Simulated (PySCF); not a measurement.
# C3H8BFO: core binding energies at several levels of theory

Aim: compute the core binding energies of C3H8BFO (`CCB(F)OC`) at several levels, and see how far they spread and what each costs.

The runs use PySCF 2.14.0, with density-fitted response routines of our own; the level of theory stands in each step. All values are computed, except where a source is named. Atoms are numbered from 0 throughout.

## 1. The molecule as given

14 atoms, charge 0, multiplicity 1; geometry from: GFN2-xTB. The atoms were then displaced at random by about 0.01 Å, so the start is not that level's minimum.

Bonds of the start (Å): C0–C1 1.53, C1–B2 1.58, B2–F3 1.37, B2–O4 1.33, O4–C5 1.41, C0–H6 1.06, C0–H7 1.10, C0–H8 1.11, C1–H9 1.08, C1–H10 1.09, C5–H11 1.09, C5–H12 1.09, C5–H13 1.10.

## 2. Optimising the geometry at PBE0-D3(BJ)/def2-SVP

What the job is given:

```
{"job": {"xc": "PBE0", "basis": "def2-SVP", "d3": "d3bj", "grid": 1, "shake": 0.01, "kind": "geom"}, "charge": 0, "multiplicity": 1}
C     -1.937920    -0.187450     0.601450
C     -1.299420     0.120950    -0.751220
B      0.275120     0.083530    -0.733840
F      0.994840     0.124730    -1.902040
O      0.978880     0.018080     0.397030
C      2.387070     0.003630     0.502580
H     -1.686270    -1.160420     0.942390
H     -1.606450     0.557340     1.338920
H     -3.042920    -0.091740     0.533910
H     -1.663210    -0.587570    -1.483400
H     -1.622040     1.107270    -1.092210
H      2.862900    -0.171760    -0.460000
H      2.703350     0.965820     0.896400
H      2.648910    -0.797500     1.202280
```

Run with:

```
$ OMP_NUM_THREADS=1 python probes_run.py task.json out
```

The driver reads the jobs from task.json and runs them one after another.

Standard output:

```text
step   0  E = -318.57682168  max force = 0.034183
step   1  E = -318.57970504  max force = 0.008181
step   2  E = -318.58035958  max force = 0.006041
step   3  E = -318.58059865  max force = 0.003851
step   4  E = -318.58065901  max force = 0.000799
step   5  E = -318.58067702  max force = 0.000385
step   6  E = -318.58069614  max force = 0.000580
step   7  E = -318.58071186  max force = 0.000866
step   8  E = -318.58074164  max force = 0.000908
step   9  E = -318.58076606  max force = 0.000478
step  10  E = -318.58078273  max force = 0.000338
step  11  E = -318.58079230  max force = 0.000521
step  12  E = -318.58080485  max force = 0.000727
step  13  E = -318.58082136  max force = 0.000621
step  14  E = -318.58083830  max force = 0.000342
step  15  E = -318.58084675  max force = 0.000162
optimisation converged
```

Run time: 2.3 min. Hardware: 1 thread of Arm Neoverse N1, shared host; peak memory 0.51 GiB.

Step by step:

| step | energy from step 0 (eV) | largest force component (eV/Å) |
| --- | --- | --- |
| 0 | 0.0000 | 1.7578 |
| 1 | -0.0785 | 0.4207 |
| 2 | -0.0963 | 0.3106 |
| 3 | -0.1028 | 0.1980 |
| 4 | -0.1044 | 0.0411 |
| 5 | -0.1049 | 0.0198 |
| 6 | -0.1054 | 0.0298 |
| 7 | -0.1059 | 0.0445 |
| 8 | -0.1067 | 0.0467 |
| 9 | -0.1073 | 0.0246 |
| 10 | -0.1078 | 0.0174 |
| 11 | -0.1080 | 0.0268 |
| 12 | -0.1084 | 0.0374 |
| 13 | -0.1088 | 0.0319 |
| 14 | -0.1093 | 0.0176 |
| 15 | -0.1095 | 0.0083 |

Close pairs (by a distance rule), those that changed most:

| bond | before (Å) | after (Å) | change (Å) |
| --- | --- | --- | --- |
| C0–H6 | 1.061 | 1.101 | +0.039 |
| B2–F3 | 1.373 | 1.342 | -0.031 |
| C1–H9 | 1.082 | 1.106 | +0.024 |
| C5–H12 | 1.087 | 1.101 | +0.014 |
| C1–H10 | 1.092 | 1.106 | +0.013 |
| B2–O4 | 1.334 | 1.346 | +0.012 |
| C5–H11 | 1.088 | 1.100 | +0.012 |
| C0–H8 | 1.111 | 1.101 | -0.010 |

The final coordinates are the input of the step that follows.

| at the end point | value |
| --- | --- |
| rotational constants (GHz, main isotopes) | 5.370, 2.430, 1.727 |
| dipole moment (D) | 0.98 |

## 3. X-ray photoelectron lines: SCAN, X2C

What the job is given:

```
{"job": {"kind": "xps"}, "charge": 0, "multiplicity": 1}
C     -1.950170    -0.198549     0.606104
C     -1.291325     0.061314    -0.741402
B      0.273699     0.140102    -0.724221
F      0.939363     0.397437    -1.860193
O      0.971000    -0.047322     0.411736
C      2.373901     0.022947     0.491242
H     -1.600468    -1.145474     1.044725
H     -1.704615     0.593838     1.329544
H     -3.046901    -0.250629     0.526956
H     -1.570791    -0.716370    -1.476487
H     -1.662504     1.000291    -1.192128
H      2.834069     0.230176    -0.486538
H      2.657525     0.818996     1.196701
H      2.763214    -0.932011     0.875823
```

With the program's defaults for keys left out, this is: delta-SCF UKS SCAN, pcX-2 on the ionised atom, pcseg-1 elsewhere, spin-free X2C.

Standard output:

```text
ground state, core basis on atom 0 (C), 155 functions
  cycle   1  E = -319.06595411  |g| = 7.46e-01
  cycle   2  E = -318.90689811  |g| = 1.17e+00
  cycle   3  E = -319.17428312  |g| = 1.64e-01
  cycle   4  E = -319.17945301  |g| = 4.98e-02
  cycle   5  E = -319.17986434  |g| = 1.63e-02
  cycle   6  E = -319.17990361  |g| = 6.91e-03
  cycle   7  E = -319.17991404  |g| = 1.14e-03
  cycle   8  E = -319.17991465  |g| = 5.54e-04
  cycle   9  E = -319.17991288  |g| = 8.23e-05
  E(ground) = -319.18637660 Eh
hole in C 1s of atom 0
  cycle   1  E = -307.95131829  |g| = 1.50e+00
  cycle   2  E = -307.44985708  |g| = 1.71e+00
  cycle   3  E = -308.47094386  |g| = 3.03e-01
  cycle   4  E = -308.50163486  |g| = 1.12e-01
  cycle   5  E = -308.50456746  |g| = 5.74e-02
  cycle   6  E = -308.50557196  |g| = 1.37e-02
  cycle   7  E = -308.50562545  |g| = 8.90e-03
  cycle   8  E = -308.50565398  |g| = 2.54e-03
  cycle   9  E = -308.50565843  |g| = 9.94e-04
  cycle  10  E = -308.50565945  |g| = 4.95e-04
  E(ion) = -308.51117793 Eh   <S^2> = 0.7676   hole on atom = 1.000   binding energy = 290.487 eV
ground state, core basis on atom 1 (C), 155 functions
  cycle   1  E = -319.17963080  |g| = 5.90e-02
  cycle   2  E = -319.17957368  |g| = 2.53e-02
  cycle   3  E = -319.17962948  |g| = 2.03e-02
  cycle   4  E = -319.17973050  |g| = 2.20e-03
  cycle   5  E = -319.17972980  |g| = 3.26e-04
  E(ground) = -319.18670547 Eh
hole in C 1s of atom 1
  cycle   1  E = -307.95623304  |g| = 1.51e+00
  cycle   2  E = -307.38957425  |g| = 1.76e+00
  cycle   3  E = -308.46829887  |g| = 3.53e-01
  cycle   4  E = -308.49911989  |g| = 2.18e-01
  cycle   5  E = -308.51518065  |g| = 5.17e-02
  cycle   6  E = -308.51588525  |g| = 2.65e-02
  cycle   7  E = -308.51611095  |g| = 9.20e-03
  cycle   8  E = -308.51614166  |g| = 2.71e-03
  cycle   9  E = -308.51614499  |g| = 9.99e-04
  cycle  10  E = -308.51614565  |g| = 4.34e-04
  E(ion) = -308.52129902 Eh   <S^2> = 0.7670   hole on atom = 1.000   binding energy = 290.220 eV
ground state, core basis on atom 2 (B), 155 functions
  cycle   1  E = -319.17927793  |g| = 5.67e-02
  cycle   2  E = -319.17906041  |g| = 5.20e-02
  cycle   3  E = -319.17950730  |g| = 2.03e-02
  cycle   4  E = -319.17957131  |g| = 6.01e-03
  cycle   5  E = -319.17957895  |g| = 1.34e-03
  cycle   6  E = -319.17958087  |g| = 4.34e-04
  E(ground) = -319.18746689 Eh
hole in B 1s of atom 2
  cycle   1  E = -311.52260691  |g| = 1.17e+00
  cycle   2  E = -310.32318615  |g| = 1.84e+00
  cycle   3  E = -311.82468491  |g| = 3.96e-01
  cycle   4  E = -311.88286239  |g| = 2.51e-01
  cycle   5  E = -311.90275258  |g| = 1.40e-01
  cycle   6  E = -311.90995351  |g| = 3.37e-02
  cycle   7  E = -311.91044269  |g| = 9.19e-03
  cycle   8  E = -311.91048860  |g| = 7.15e-03
  cycle   9  E = -311.91051503  |g| = 3.12e-03
  cycle  10  E = -311.91052548  |g| = 1.36e-03
  cycle  11  E = -311.91052753  |g| = 6.02e-04
  cycle  12  E = -311.91052787  |g| = 1.78e-04
  E(ion) = -311.91959229 Eh   <S^2> = 0.7836   hole on atom = 1.000   binding energy = 197.769 eV
ground state, core basis on atom 3 (F), 155 functions
  cycle   1  E = -319.22278972  |g| = 1.24e-01
  cycle   2  E = -319.22196265  |g| = 9.48e-02
  cycle   3  E = -319.22251626  |g| = 6.77e-02
  cycle   4  E = -319.22312451  |g| = 8.68e-03
  cycle   5  E = -319.22313971  |g| = 9.94e-04
  cycle   6  E = -319.22313994  |g| = 2.27e-04
  E(ground) = -319.23324001 Eh
hole in F 1s of atom 3
  cycle   1  E = -292.87751265  |g| = 2.58e+00
  cycle   2  E = -292.80466753  |g| = 2.13e+00
  cycle   3  E = -293.67019918  |g| = 4.95e-01
  cycle   4  E = -293.65524229  |g| = 5.17e-01
  cycle   5  E = -293.75902762  |g| = 5.55e-02
  cycle   6  E = -293.75995219  |g| = 3.08e-02
  cycle   7  E = -293.76046219  |g| = 2.66e-03
  cycle   8  E = -293.76046459  |g| = 1.06e-03
  cycle   9  E = -293.76046543  |g| = 4.76e-04
  E(ion) = -293.77679557 Eh   <S^2> = 0.7563   hole on atom = 1.000   binding energy = 692.705 eV
ground state, core basis on atom 4 (O), 155 functions
  cycle   1  E = -319.20822965  |g| = 1.42e-01
  cycle   2  E = -319.20333916  |g| = 2.05e-01
  cycle   3  E = -319.20990309  |g| = 3.71e-02
  cycle   4  E = -319.21006787  |g| = 2.02e-02
  cycle   5  E = -319.21013351  |g| = 1.37e-03
  cycle   6  E = -319.21013390  |g| = 3.66e-04
  E(ground) = -319.21473016 Eh
hole in O 1s of atom 4
  cycle   1  E = -298.58888617  |g| = 2.23e+00
  cycle   2  E = -298.11866563  |g| = 2.22e+00
  cycle   3  E = -299.33565621  |g| = 4.75e-01
  cycle   4  E = -299.36388127  |g| = 3.55e-01
  cycle   5  E = -299.40315908  |g| = 6.10e-02
  cycle   6  E = -299.40425122  |g| = 2.08e-02
  cycle   7  E = -299.40447099  |g| = 4.73e-03
  cycle   8  E = -299.40448139  |g| = 1.39e-03
  cycle   9  E = -299.40448259  |g| = 6.73e-04
  cycle  10  E = -299.40448265  |g| = 2.06e-04
  E(ion) = -299.41013865 Eh   <S^2> = 0.7620   hole on atom = 1.000   binding energy = 538.910 eV
ground state, core basis on atom 5 (C), 155 functions
  cycle   1  E = -319.18026508  |g| = 9.13e-02
  cycle   2  E = -319.17763407  |g| = 1.39e-01
  cycle   3  E = -319.18114107  |g| = 2.07e-02
  cycle   4  E = -319.18120736  |g| = 9.21e-03
  cycle   5  E = -319.18122111  |g| = 8.22e-04
  cycle   6  E = -319.18122071  |g| = 2.02e-04
  E(ground) = -319.18781509 Eh
hole in C 1s of atom 5
  cycle   1  E = -307.88259536  |g| = 1.49e+00
  cycle   2  E = -305.75711132  |g| = 2.36e+00
  cycle   3  E = -308.14805211  |g| = 7.95e-01
  cycle   4  E = -308.35929195  |g| = 4.32e-01
  cycle   5  E = -308.42217862  |g| = 1.28e-01
  cycle   6  E = -308.42679343  |g| = 5.90e-02
  cycle   7  E = -308.42827060  |g| = 1.55e-02
  cycle   8  E = -308.42834321  |g| = 7.20e-03
  cycle   9  E = -308.42836845  |g| = 2.27e-03
  cycle  10  E = -308.42837446  |g| = 1.26e-03
  cycle  11  E = -308.42837580  |g| = 4.58e-04
  E(ion) = -308.43493997 Eh   <S^2> = 0.7725   hole on atom = 1.000   binding energy = 292.601 eV
```

Wall time 79 s (1 thread of Arm Neoverse N1, shared host); peak memory 0.54 GiB.

Binding energies by hole, beside the orbital energy of the ground state; the difference holds orbital relaxation and, for a density functional, its self-interaction error:

```csv
hole,stands for,environment,ΔSCF (eV),−ε (eV),⟨S²⟩
C1s on C0,C0,methyl carbon,290.49,273.2,0.768
C1s on C1,C1,sp3 CH2 bonded to B,290.22,273.1,0.767
B1s on B2,B2,"boron bonded to C, F, O",197.77,181.4,0.784
F1s on F3,F3,fluorine bonded to B,692.71,666.5,0.756
O1s on O4,O4,"oxygen bonded to C, B",538.91,517.1,0.762
C1s on C5,C5,methyl carbon bonded to O,292.60,275.1,0.772
```

## 4. X-ray photoelectron lines: B3LYP, X2C

The job, as its differences from that of step 3:

```diff
@@ -1,2 +1,2 @@
-{"job": {"kind": "xps"}, "charge": 0, "multiplicity": 1}
+{"job": {"kind": "xps", "xc": "B3LYP"}, "charge": 0, "multiplicity": 1}
 C     -1.950170    -0.198549     0.606104
```

Method: delta-SCF UKS B3LYP, pcX-2 on the ionised atom, pcseg-1 elsewhere, spin-free X2C.

Standard output:

```text
ground state, core basis on atom 0 (C), 155 functions
  cycle   1  E = -319.22098967  |g| = 7.14e-01
  cycle   2  E = -319.10755815  |g| = 1.07e+00
  cycle   3  E = -319.31835627  |g| = 1.16e-01
  cycle   4  E = -319.32069852  |g| = 4.34e-02
  cycle   5  E = -319.32102510  |g| = 9.41e-03
  cycle   6  E = -319.32103828  |g| = 4.05e-03
  cycle   7  E = -319.32104218  |g| = 3.41e-04
  E(ground) = -319.32091540 Eh
hole in C 1s of atom 0
  cycle   1  E = -308.09503551  |g| = 1.51e+00
  cycle   2  E = -307.69979250  |g| = 1.65e+00
  cycle   3  E = -308.61754739  |g| = 2.47e-01
  cycle   4  E = -308.64009460  |g| = 6.36e-02
  cycle   5  E = -308.64121938  |g| = 3.04e-02
  cycle   6  E = -308.64152420  |g| = 6.55e-03
  cycle   7  E = -308.64154272  |g| = 2.70e-03
  cycle   8  E = -308.64154705  |g| = 1.18e-03
  cycle   9  E = -308.64154741  |g| = 5.70e-04
  cycle  10  E = -308.64154741  |g| = 1.49e-04
  E(ion) = -308.64135832 Eh   <S^2> = 0.7598   hole on atom = 1.000   binding energy = 290.606 eV
ground state, core basis on atom 1 (C), 155 functions
  cycle   1  E = -319.32078158  |g| = 4.15e-02
  cycle   2  E = -319.32077617  |g| = 1.17e-02
  cycle   3  E = -319.32077504  |g| = 1.20e-02
  cycle   4  E = -319.32080720  |g| = 1.17e-03
  cycle   5  E = -319.32080735  |g| = 1.94e-04
  E(ground) = -319.32090871 Eh
hole in C 1s of atom 1
  cycle   1  E = -308.10007784  |g| = 1.52e+00
  cycle   2  E = -307.65912740  |g| = 1.69e+00
  cycle   3  E = -308.62204506  |g| = 2.80e-01
  cycle   4  E = -308.64547138  |g| = 1.42e-01
  cycle   5  E = -308.65225304  |g| = 2.86e-02
  cycle   6  E = -308.65252727  |g| = 1.15e-02
  cycle   7  E = -308.65257313  |g| = 2.98e-03
  cycle   8  E = -308.65257772  |g| = 1.17e-03
  cycle   9  E = -308.65257847  |g| = 5.17e-04
  cycle  10  E = -308.65257845  |g| = 1.24e-04
  E(ion) = -308.65259054 Eh   <S^2> = 0.7593   hole on atom = 1.000   binding energy = 290.300 eV
ground state, core basis on atom 2 (B), 155 functions
  cycle   1  E = -319.32234735  |g| = 3.71e-02
  cycle   2  E = -319.32234922  |g| = 2.23e-02
  cycle   3  E = -319.32242232  |g| = 1.22e-02
  cycle   4  E = -319.32244723  |g| = 3.04e-03
  cycle   5  E = -319.32244842  |g| = 5.83e-04
  cycle   6  E = -319.32244873  |g| = 1.41e-04
  E(ground) = -319.32264995 Eh
hole in B 1s of atom 2
  cycle   1  E = -311.64904475  |g| = 1.18e+00
  cycle   2  E = -310.85754931  |g| = 1.64e+00
  cycle   3  E = -311.96827366  |g| = 3.88e-01
  cycle   4  E = -312.01540420  |g| = 2.48e-01
  cycle   5  E = -312.03757238  |g| = 7.71e-02
  cycle   6  E = -312.03959499  |g| = 2.60e-02
  cycle   7  E = -312.03985109  |g| = 5.86e-03
  cycle   8  E = -312.03986699  |g| = 2.40e-03
  cycle   9  E = -312.03987399  |g| = 9.32e-04
  cycle  10  E = -312.03987622  |g| = 4.23e-04
  E(ion) = -312.04002563 Eh   <S^2> = 0.7629   hole on atom = 1.000   binding energy = 198.170 eV
ground state, core basis on atom 3 (F), 155 functions
  cycle   1  E = -319.37073638  |g| = 8.51e-02
  cycle   2  E = -319.37049274  |g| = 5.47e-02
  cycle   3  E = -319.37067692  |g| = 4.11e-02
  cycle   4  E = -319.37092262  |g| = 4.66e-03
  cycle   5  E = -319.37092689  |g| = 1.02e-03
  cycle   6  E = -319.37092742  |g| = 1.31e-04
  E(ground) = -319.37144247 Eh
hole in F 1s of atom 3
  cycle   1  E = -293.03468387  |g| = 2.60e+00
  cycle   2  E = -293.07704838  |g| = 2.08e+00
  cycle   3  E = -293.87776692  |g| = 3.80e-01
  cycle   4  E = -293.86923147  |g| = 3.83e-01
  cycle   5  E = -293.92472843  |g| = 2.93e-02
  cycle   6  E = -293.92500764  |g| = 1.47e-02
  cycle   7  E = -293.92511924  |g| = 9.40e-04
  cycle   8  E = -293.92511905  |g| = 5.00e-04
  E(ion) = -293.92548094 Eh   <S^2> = 0.7543   hole on atom = 1.000   binding energy = 692.420 eV
ground state, core basis on atom 4 (O), 155 functions
  cycle   1  E = -319.34901502  |g| = 9.32e-02
  cycle   2  E = -319.34772973  |g| = 1.13e-01
  cycle   3  E = -319.34968483  |g| = 2.31e-02
  cycle   4  E = -319.34975849  |g| = 9.45e-03
  cycle   5  E = -319.34977136  |g| = 6.40e-04
  cycle   6  E = -319.34977248  |g| = 1.49e-04
  E(ground) = -319.34998089 Eh
hole in O 1s of atom 4
  cycle   1  E = -298.74184017  |g| = 2.24e+00
  cycle   2  E = -298.39898415  |g| = 2.17e+00
  cycle   3  E = -299.51548227  |g| = 3.59e-01
  cycle   4  E = -299.53669106  |g| = 2.28e-01
  cycle   5  E = -299.55296344  |g| = 3.48e-02
  cycle   6  E = -299.55330955  |g| = 9.92e-03
  cycle   7  E = -299.55335818  |g| = 1.87e-03
  cycle   8  E = -299.55335949  |g| = 5.72e-04
  cycle   9  E = -299.55335963  |g| = 2.58e-04
  E(ion) = -299.55363618 Eh   <S^2> = 0.7567   hole on atom = 1.000   binding energy = 538.686 eV
ground state, core basis on atom 5 (C), 155 functions
  cycle   1  E = -319.32172153  |g| = 6.25e-02
  cycle   2  E = -319.32099658  |g| = 7.99e-02
  cycle   3  E = -319.32208703  |g| = 1.48e-02
  cycle   4  E = -319.32212242  |g| = 5.46e-03
  cycle   5  E = -319.32212729  |g| = 5.25e-04
  cycle   6  E = -319.32212850  |g| = 1.49e-04
  E(ground) = -319.32240543 Eh
hole in C 1s of atom 5
  cycle   1  E = -308.02590081  |g| = 1.50e+00
  cycle   2  E = -306.67878600  |g| = 2.17e+00
  cycle   3  E = -308.44903328  |g| = 5.11e-01
  cycle   4  E = -308.52697326  |g| = 3.22e-01
  cycle   5  E = -308.56334840  |g| = 7.92e-02
  cycle   6  E = -308.56536478  |g| = 2.87e-02
  cycle   7  E = -308.56572934  |g| = 6.25e-03
  cycle   8  E = -308.56574529  |g| = 2.77e-03
  cycle   9  E = -308.56574879  |g| = 9.94e-04
  cycle  10  E = -308.56574987  |g| = 4.82e-04
  E(ion) = -308.56614332 Eh   <S^2> = 0.7610   hole on atom = 1.000   binding energy = 292.693 eV
```

Wall time 92 s (1 thread of Arm Neoverse N1, shared host); peak memory 0.63 GiB.

The holes in one table. −ε is the ground-state orbital energy:

| hole | stands for | environment | ΔSCF (eV) | −ε (eV) | ⟨S²⟩ |
| --- | --- | --- | --- | --- | --- |
| C1s on C0 | C0 | methyl carbon | 290.61 | 276.6 | 0.760 |
| C1s on C1 | C1 | sp3 CH2 bonded to B | 290.30 | 276.4 | 0.759 |
| B1s on B2 | B2 | boron bonded to C, F, O | 198.17 | 185.1 | 0.763 |
| F1s on F3 | F3 | fluorine bonded to B | 692.42 | 671.9 | 0.754 |
| O1s on O4 | O4 | oxygen bonded to C, B | 538.69 | 521.4 | 0.757 |
| C1s on C5 | C5 | methyl carbon bonded to O | 292.69 | 278.5 | 0.761 |

(Continued in part 2 of 4.)
